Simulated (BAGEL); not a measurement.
# C2H5Se (SMILES C[CH][SeH]) at UHF/6-31G(d) (density fitting with qzvpp-jkfit, spherical functions)

Aim: the electronic atomisation energy of C2H5Se at UHF/6-31G* (density fitting with qzvpp-jkfit, spherical functions), from 4 runs. 

The calculation is run with BAGEL 1.2.2.

12 further runs of the same task are left out: 12 set aside as unsound or not needed.

## 1. The system as given

C2H5Se has 8 atoms, charge 0, and is taken as a doublet. SMILES: `C[CH][SeH]`. Geometry: a GFN2-xTB relaxation, a rough one for these elements and not checked as a minimum. This is one conformer, not always the lowest.

Bond lengths: C1–C2 1.485 Å, C2–Se3 1.866 Å, C1–H4 1.091 Å, C1–H5 1.090 Å, C1–H6 1.096 Å, C2–H7 1.080 Å, Se3–H8 1.453 Å. Angles: C1–C2–Se3 119.2°, C1–C2–H7 118.0°, Se3–C2–H7 115.2°, C2–C1–H4 109.6°, C2–C1–H5 110.8°, C2–C1–H6 112.4°, C2–Se3–H8 94.9°, H4–C1–H5 108.8°, H4–C1–H6 107.1°, H5–C1–H6 108.1°.

## 2. A single-point energy at UHF/6-31G(d) (density fitting with qzvpp-jkfit, spherical functions)

The input, input.json:

```json
{ "bagel" : [

{
  "title" : "molecule",
  "basis" : "6-31gs.json",
  "df_basis" : "qzvpp-jkfit",
  "angstrom" : true,
  "geometry" : [
    { "atom" : "C", "xyz" : [      -0.458280,       0.874660,      -0.432710 ] },
    { "atom" : "C", "xyz" : [      -0.031320,      -0.490130,      -0.032300 ] },
    { "atom" : "Se", "xyz" : [       1.537480,      -0.698440,       0.956940 ] },
    { "atom" : "H", "xyz" : [      -1.046500,       0.819820,      -1.349540 ] },
    { "atom" : "H", "xyz" : [       0.406060,       1.514570,      -0.608290 ] },
    { "atom" : "H", "xyz" : [      -1.087900,       1.353790,       0.325170 ] },
    { "atom" : "H", "xyz" : [      -0.799580,      -1.224450,       0.162520 ] },
    { "atom" : "H", "xyz" : [       1.480050,      -2.149810,       0.978220 ] }
  ]
},

{ "title" : "uhf", "nopen" : 1 },

{ "title" : "print", "file" : "orbitals.molden", "orbitals" : true }

]}
```

The basis set 6-31G* is read from a file made from the Basis Set Exchange's data (not shown).

Started as:

```
$ BAGEL_NUM_THREADS=1 BAGEL input.json > input.out
```

Log:

```text
* using 1 threads per process

  ===============================================================
  ===============================================================

  *** Geometry ***

  { "atom" : "C", "xyz" : [     -0.866024,      1.652868,     -0.817703 ] },
  { "atom" : "C", "xyz" : [     -0.059186,     -0.926211,     -0.061038 ] },
  { "atom" : "Se", "xyz" : [      2.905416,     -1.319860,      1.808355 ] },
  { "atom" : "H", "xyz" : [     -1.977598,      1.549235,     -2.550261 ] },
  { "atom" : "H", "xyz" : [      0.767342,      2.862122,     -1.149502 ] },
  { "atom" : "H", "xyz" : [     -2.055833,      2.558292,      0.614482 ] },
  { "atom" : "H", "xyz" : [     -1.510987,     -2.313875,      0.307118 ] },
  { "atom" : "H", "xyz" : [      2.796889,     -4.062552,      1.848568 ] },

  Number of auxiliary basis functions:      506

  Since a DF basis is specified, we compute 2- and 3-index integrals:
    o Being stored without compression. Storage requirement is 0.020 GB

  Number of basis functions:       70
  Number of electrons      :       51

    * METHOD: MOLECULE                             0.27

  *** Open-shell HF ***

  === Nuclear Repulsion ===
   165.3692285022

      * DIIS with orbital gradients will be used.

  === UHF iteration (6-31gs.json) ===
      0      -2478.04021048          0.02577599           0.12
      1      -2478.11555945          0.00971832           0.12
      2      -2478.12661693          0.00460016           0.12
      3      -2478.12912667          0.00122707           0.12
      4      -2478.13012407          0.00039626           0.12
      5      -2478.13030877          0.00021222           0.12
      6      -2478.13038257          0.00005787           0.12
      7      -2478.13039606          0.00002435           0.12
      8      -2478.13040005          0.00001298           0.12
      9      -2478.13040201          0.00000604           0.12
     10      -2478.13040250          0.00000327           0.12
     11      -2478.13040263          0.00000125           0.12
     12      -2478.13040264          0.00000046           0.12
     13      -2478.13040264          0.00000022           0.12
     14      -2478.13040264          0.00000012           0.12
     15      -2478.13040265          0.00000006           0.12
     16      -2478.13040265          0.00000003           0.12
     17      -2478.13040265          0.00000002           0.12
     18      -2478.13040265          0.00000001           0.12
     19      -2478.13040265          0.00000001           0.12
    * SCF iteration converged.

    * S^2 (UHF) is 0.7664

    * Permanent dipole moment:
           (    0.475405,     0.117966,     0.140500) a.u.

    * METHOD: UHF                                  2.59

    * METHOD: PRINT                                0.01

  ===============================================================
```

Wall time 3.3 s (1 thread of Arm Neoverse V1, shared host); peak memory 0.11 GiB.

## 3. The C atom at the same level

The input, calc.json:

```json
{ "bagel": [

{
  "title": "molecule",
  "basis": "6-31gs.json",
  "df_basis": "qzvpp-jkfit",
  "angstrom": true,
  "geometry": [
    { "atom": "C", "xyz": [       0.000000,       0.000000,       0.000000 ] }
  ]
},

{
  "title": "uhf",
  "nopen": 2
},

{
  "title": "print",
  "file": "orbitals.molden",
  "orbitals": true
}

]}
```

The basis set 6-31G* is read from a file made from the Basis Set Exchange's data (not shown).

Started as:

```
$ BAGEL_NUM_THREADS=1 BAGEL calc.json > calc.out
```

Log:

```text
* using 1 threads per process

  ===============================================================
  ===============================================================

  *** Geometry ***

  { "atom" : "C", "xyz" : [      0.000000,      0.000000,      0.000000 ] },

  Number of auxiliary basis functions:       75

  Since a DF basis is specified, we compute 2- and 3-index integrals:
    o Being stored without compression. Storage requirement is 0.000 GB

  Number of basis functions:       14
  Number of electrons      :        6

    * METHOD: MOLECULE                             0.01

  *** Open-shell HF ***

  === Nuclear Repulsion ===
     0.0000000000

      * DIIS with orbital gradients will be used.

  === UHF iteration (6-31gs.json) ===
      0        -37.66117580          0.01874557           0.00
      1        -37.67797810          0.00625814           0.00
      2        -37.68011489          0.00248107           0.00
      3        -37.68056677          0.00007728           0.00
      4        -37.68057114          0.00001903           0.00
      5        -37.68057148          0.00000256           0.00
      6        -37.68057148          0.00000067           0.00
      7        -37.68057148          0.00000000           0.00
    * SCF iteration converged.

    * S^2 (UHF) is 2.0047

    * Permanent dipole moment:
           (   -0.000000,    -0.000000,    -0.000000) a.u.

    * METHOD: UHF                                  0.03

    * METHOD: PRINT                                0.00

  ===============================================================
```

It took 0.22 s on 1 thread of Arm Neoverse V1, shared host.

## 4. The H atom

The input, calc.json:

```json
{ "bagel": [

{
  "title": "molecule",
  "basis": "6-31gs.json",
  "df_basis": "qzvpp-jkfit",
  "angstrom": true,
  "geometry": [
    { "atom": "H", "xyz": [       0.000000,       0.000000,       0.000000 ] }
  ]
},

{ "title": "uhf", "nopen": 1 },

{ "title": "print", "file": "orbitals.molden", "orbitals": true }

]}
```

The basis set 6-31G* is read from a file made from the Basis Set Exchange's data (not shown).

Run the same way, it converges to -0.49823 Eh (log not shown).

## 5. The Se atom at the same level

The input, hf.json:

```json
{ "bagel": [

{
  "title": "molecule",
  "basis": "6-31gs.json",
  "df_basis": "qzvpp-jkfit",
  "angstrom": "true",
  "geometry": [
    { "atom": "Se", "xyz": [    0.000000,    0.000000,    0.000000 ] }
  ]
},
{ "title": "uhf", "nopen": 2 },
{ "title": "print", "file": "orbitals.molden", "orbitals": "true" }

]}
```

The basis set 6-31G* is read from a file made from the Basis Set Exchange's data (not shown).

Run the same way, it converges to -2399.52334 Eh (log not shown).

## 6. Summary of results

At UHF/6-31G* (density fitting with qzvpp-jkfit, spherical functions):

| quantity | value |
| --- | --- |
| molecule: total energy | -2478.13040 Eh |
| molecule: dipole moment | 1.30 D |
| molecule: ⟨S²⟩ | 0.766 |
| C atom: total energy | -37.68057 Eh |
| C atom: dipole moment | 0.00 D |
| C atom: ⟨S²⟩ | 2.005 |
| H atom: total energy | -0.49823 Eh |
| H atom: dipole moment | 0.00 D |
| H atom: ⟨S²⟩ | 0.750 |
| Se atom: total energy | -2399.52334 Eh |
| Se atom: dipole moment | 0.00 D |
| Se atom: ⟨S²⟩ | 2.007 |
| electronic atomisation energy | 20.538 eV |

**Reading.** Taking the molecule apart into free atoms costs 20.54 eV (474 kcal/mol), before zero-point energy and without spin-orbit coupling. Hartree–Fock lacks the correlation of the bonding pairs, which as a rule makes this value much too low; in minimal bases other errors can mask that.
